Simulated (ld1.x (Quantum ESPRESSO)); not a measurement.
**Pseudopotential generation for neodymium: TM, PBE**

Task: generate the file, and judge it by its errors in other configurations, its logarithmic derivatives, its ghosts and its cutoff.

Program: ld1.x (Quantum ESPRESSO) 7.5. Reference atom: PBE, scalar-relativistic, spherical and spin-unpolarised. All values are calculated.

### 1 The design

The settings as typed:

```
element                 : neodymium (Nd, Z = 60)
type                    : norm-conserving Troullier–Martins (Kleinman–Bylander form)
frozen core             : [Xe]
valence charge          : 6
reference configuration : 4f4 5d0 6s1 6p0 (charge +1)
partial waves           : 6s (bound): rc 3.60 bohr; 6p (bound, empty): rc 3.95 bohr; 4f (bound): rc 1.15 bohr; 5d (bound, empty): rc 3.20 bohr
local potential         : the d channel
core correction         : not asked for
```

An earlier all-electron run gives the scale for the radii.

All-electron outer shells of the reference configuration (PBE, scalar-relativistic, ld1.x):

```json
{"shell": "5s", "level (eV)": "-46.43", "outermost node (bohr)": "0.72", "outermost maximum (bohr)": "1.32"}
{"shell": "5p", "level (eV)": "-28.04", "outermost node (bohr)": "0.77", "outermost maximum (bohr)": "1.50"}
{"shell": "6s", "level (eV)": "-8.20", "outermost node (bohr)": "1.76", "outermost maximum (bohr)": "3.55"}
{"shell": "4f", "level (eV)": "-7.65", "outermost node (bohr)": "–", "outermost maximum (bohr)": "0.67"}
{"shell": "5d", "level (eV)": "-7.31", "outermost node (bohr)": "0.88", "outermost maximum (bohr)": "2.16"}
{"shell": "6p", "level (eV)": "-5.24", "outermost node (bohr)": "2.10", "outermost maximum (bohr)": "4.51"}
```

### 2 Generating the potential

The input, Nd.in:

```
 &input
   title='Nd', zed=60., rel=1, dft='PBE', iswitch=3,
   config='[Xe] 4f4 5d0 6s1 6p0',
   nld=4, rlderiv=4.30, eminld=-3.0, emaxld=5.0, deld=0.02
 /
 &inputp
   pseudotype=2, tm=.true., lloc=2,
   nlcc=.false.,
   file_pseudopw='Nd.UPF', file_wfcaegen='ae.wfc', file_wfcncgen='nc.wfc', file_beta='beta', file_chi='chi'
 /
4
6S  1  0   1.00   0.00  3.60  3.60  0.0
6P  2  1   0.00   0.00  3.95  3.95  0.0
4F  4  3   4.00   0.00  1.15  1.15  0.0
5D  3  2   0.00   0.00  3.20  3.20  0.0
 &test
   configts(1)='4f4 5d0 6s1 6p0'
 /
```

Started as:

```console
ld1.x < Nd.in > Nd.out
```

Output in Nd.out (without the banner and most projector matrices):

```text
     Program LD1 v.7.5
     --------------------------- All-electron run ----------------------------

     Nd
     scalar relativistic calculation

     atomic number is 60.00
     dft =PBE   lsd =0 sic =0 latt =0  beta=0.20 tr2=1.0E-14
     Exchange-correlation= PBE
                           (   1   4   3   4   0   0   0)
     mesh =1257 r(mesh) = 100.04854 a.u. xmin = -7.00 dx = 0.01250
     1 Ry =  13.60569312 eV, c = 137.03599908

     n l     nl                  e(Ry)          e(Ha)          e(eV)
     1 0     1S 1( 2.00)     -3190.5549     -1595.2774    -43409.7107
     2 0     2S 1( 2.00)      -516.4120      -258.2060     -7026.1430
     2 1     2P 1( 6.00)      -461.6637      -230.8319     -6281.2553
     3 0     3S 1( 2.00)      -112.3743       -56.1872     -1528.9308
     3 1     3P 1( 6.00)       -95.1109       -47.5555     -1294.0500
     4 0     4S 1( 2.00)       -22.6932       -11.3466      -308.7566
     4 1     4P 1( 6.00)       -17.0406        -8.5203      -231.8491
     3 2     3D 1(10.00)       -71.1724       -35.5862      -968.3496
     5 0     5S 1( 2.00)        -3.4126        -1.7063       -46.4304
     5 1     5P 1( 6.00)        -2.0611        -1.0305       -28.0426
     4 2     4D 1(10.00)        -9.0082        -4.5041      -122.5626
     4 3     4F 1( 4.00)        -0.5621        -0.2810        -7.6474
     5 2     5D 1( 0.00)        -0.5376        -0.2688        -7.3143
     6 0     6S 1( 1.00)        -0.6026        -0.3013        -8.1982
     6 1     6P 1( 0.00)        -0.3850        -0.1925        -5.2381

     final scf error:  9.6E-16 reached in  33 iterations

     Etot =  -19247.549946 Ry,   -9623.774973 Ha, -261876.257939 eV

     Ekin =   20486.698165 Ry,   10243.349082 Ha,  278735.728333 eV
     Encl =  -46723.053024 Ry,  -23361.526512 Ha, -635699.521218 eV
     Eh   =    7432.799681 Ry,    3716.399840 Ha,  101128.391498 eV
     Exc  =    -443.994767 Ry,    -221.997384 Ha,   -6040.856552 eV

     normalization and overlap integrals

     s(1S/1S) =  1.000000  <r> =   0.0236  <r2> =    0.0008  r(max) =   0.0151
     s(2S/2S) =  1.000000  <r> =   0.1010  <r2> =    0.0120  r(max) =   0.0857
     s(2P/2P) =  1.000000  <r> =   0.0888  <r2> =    0.0096  r(max) =   0.0693
     s(3S/3S) =  1.000000  <r> =   0.2663  <r2> =    0.0810  r(max) =   0.2449
     s(3P/3P) =  1.000000  <r> =   0.2645  <r2> =    0.0811  r(max) =   0.2389
     s(4S/4S) =  1.000000  <r> =   0.6073  <r2> =    0.4161  r(max) =   0.5659
     s(4P/4P) =  1.000000  <r> =   0.6432  <r2> =    0.4704  r(max) =   0.5875
     s(3D/3D) =  1.000000  <r> =   0.2417  <r2> =    0.0688  r(max) =   0.1956
     s(5S/5S) =  1.000000  <r> =   1.4726  <r2> =    2.4391  r(max) =   1.3240
     s(5P/5P) =  1.000000  <r> =   1.7241  <r2> =    3.3751  r(max) =   1.5003
     s(4D/4D) =  1.000000  <r> =   0.7071  <r2> =    0.5804  r(max) =   0.6176
     s(4F/4F) =  1.000000  <r> =   1.1066  <r2> =    1.7057  r(max) =   0.6657
     s(5D/5D) =  1.000000  <r> =   2.8716  <r2> =    9.8251  r(max) =   2.1558
     s(6S/6S) =  1.000000  <r> =   4.0200  <r2> =   18.1439  r(max) =   3.5543
     s(6P/6P) =  1.000000  <r> =   5.0968  <r2> =   29.1621  r(max) =   4.5071

     ------------------------ End of All-electron run ------------------------

     --------------------- Generating NC pseudopotential ---------------------

      Generating local pot.: lloc=2, matching radius rcloc =   3.2000

      Wfc   6S  rcut= 3.599  Using Troullier-Martins method

      Wfc   6P  rcut= 3.978  Using Troullier-Martins method

      Wfc   4F  rcut= 1.140  Using Troullier-Martins method

     ------------------- End of pseudopotential generation -------------------

     [... the all-electron block is printed once more ...]


     Computing logarithmic derivative in   4.31426
     Computing logarithmic derivative in   4.31426
     Computing the partial wave expansion
     R is outside the sphere for l=    0 j= 0.00
     R is outside the sphere for l=    1 j= 0.00
       no projector for channel:   2
     R is outside the sphere for l=    3 j= 0.00

     ---------------------- Testing the pseudopotential ----------------------

     Nd
     scalar relativistic calculation

     atomic number is 60.00   valence charge is  6.00
     dft =PBE   lsd =0 sic =0 latt =0  beta=0.20 tr2=1.0E-14
     mesh =1257 r(mesh) = 100.04854 xmin = -7.00 dx = 0.01250

     n l     nl             e AE (Ry)        e PS (Ry)    De AE-PS (Ry)
     4 3     4F   1( 4.00)       -0.56207       -0.56201       -0.00007
     3 2     5D   1( 0.00)       -0.53759       -0.53759        0.00000
     1 0     6S   1( 1.00)       -0.60255       -0.60256        0.00000
     2 1     6P   1( 0.00)       -0.38499       -0.38499       -0.00000

     eps = 5.5E-15  iter = 18

     Etot =  -19247.549946 Ry,   -9623.774973 Ha, -261876.257939 eV
     Etotps =   -17.520047 Ry,      -8.760024 Ha,    -238.372384 eV

     Ekin =      93.750658 Ry,      46.875329 Ha,    1275.542688 eV
     Encl =     -47.583398 Ry,     -23.791699 Ha,    -647.405114 eV
     Ehrt =      16.002786 Ry,       8.001393 Ha,     217.728997 eV
     Ecxc =      -4.696754 Ry,      -2.348377 Ha,     -63.902595 eV
     Epseu=     -74.993339 Ry,     -37.496670 Ha,   -1020.336361 eV

     ---------------------- End of pseudopotential test ----------------------
```

Run time: 2.1 s. Hardware: 1 thread of Neoverse-V2, shared host. This counts the later configuration tests of the new file too.

Partial waves on a coarse radial grid (AE all-electron, PS pseudo):

| r (bohr) | 4f AE | 4f PS | 6p AE | 6p PS |
| --- | --- | --- | --- | --- |
| 0.198 | 0.2612 | 0.0753 | -0.0913 | 0.0017 |
| 0.395 | 0.7455 | 0.6021 | 0.0976 | 0.0069 |
| 0.593 | 0.9455 | 1.0309 | 0.1117 | 0.0155 |
| 0.790 | 0.9306 | 0.9755 | -0.0271 | 0.0273 |
| 0.988 | 0.8354 | 0.8372 | -0.1576 | 0.0422 |
| 1.185 | 0.7255 | 0.7255 | -0.2255 | 0.0601 |
| 1.383 | 0.6219 | 0.6219 | -0.2328 | 0.0808 |
| 1.580 | 0.5308 | 0.5308 | -0.1957 | 0.1041 |
| 1.778 | 0.4521 | 0.4521 | -0.1309 | 0.1301 |
| 1.975 | 0.3857 | 0.3857 | -0.0524 | 0.1585 |
| 2.173 | 0.3295 | 0.3295 | 0.0309 | 0.1898 |
| 2.370 | 0.2825 | 0.2825 | 0.1120 | 0.2235 |
| 2.568 | 0.2428 | 0.2428 | 0.1882 | 0.2599 |
| 2.765 | 0.2097 | 0.2097 | 0.2565 | 0.2981 |
| 2.963 | 0.1815 | 0.1815 | 0.3166 | 0.3375 |
| 3.160 | 0.1578 | 0.1578 | 0.3677 | 0.3763 |
| 3.358 | 0.1375 | 0.1375 | 0.4103 | 0.4129 |
| 3.555 | 0.1202 | 0.1202 | 0.4444 | 0.4449 |
| 3.753 | 0.1052 | 0.1052 | 0.4707 | 0.4708 |
| 3.950 | 0.0923 | 0.0923 | 0.4897 | 0.4897 |
| 4.148 | 0.0811 | 0.0811 | 0.5021 | 0.5021 |
| 4.345 | 0.0713 | 0.0713 | 0.5084 | 0.5084 |
| 4.542 | 0.0627 | 0.0627 | 0.5094 | 0.5094 |
| 4.740 | 0.0552 | 0.0552 | 0.5057 | 0.5057 |
| 4.938 | 0.0486 | 0.0486 | 0.4982 | 0.4982 |
| 5.135 | 0.0428 | 0.0428 | 0.4874 | 0.4874 |

(Part 1 of 2 ends here.)
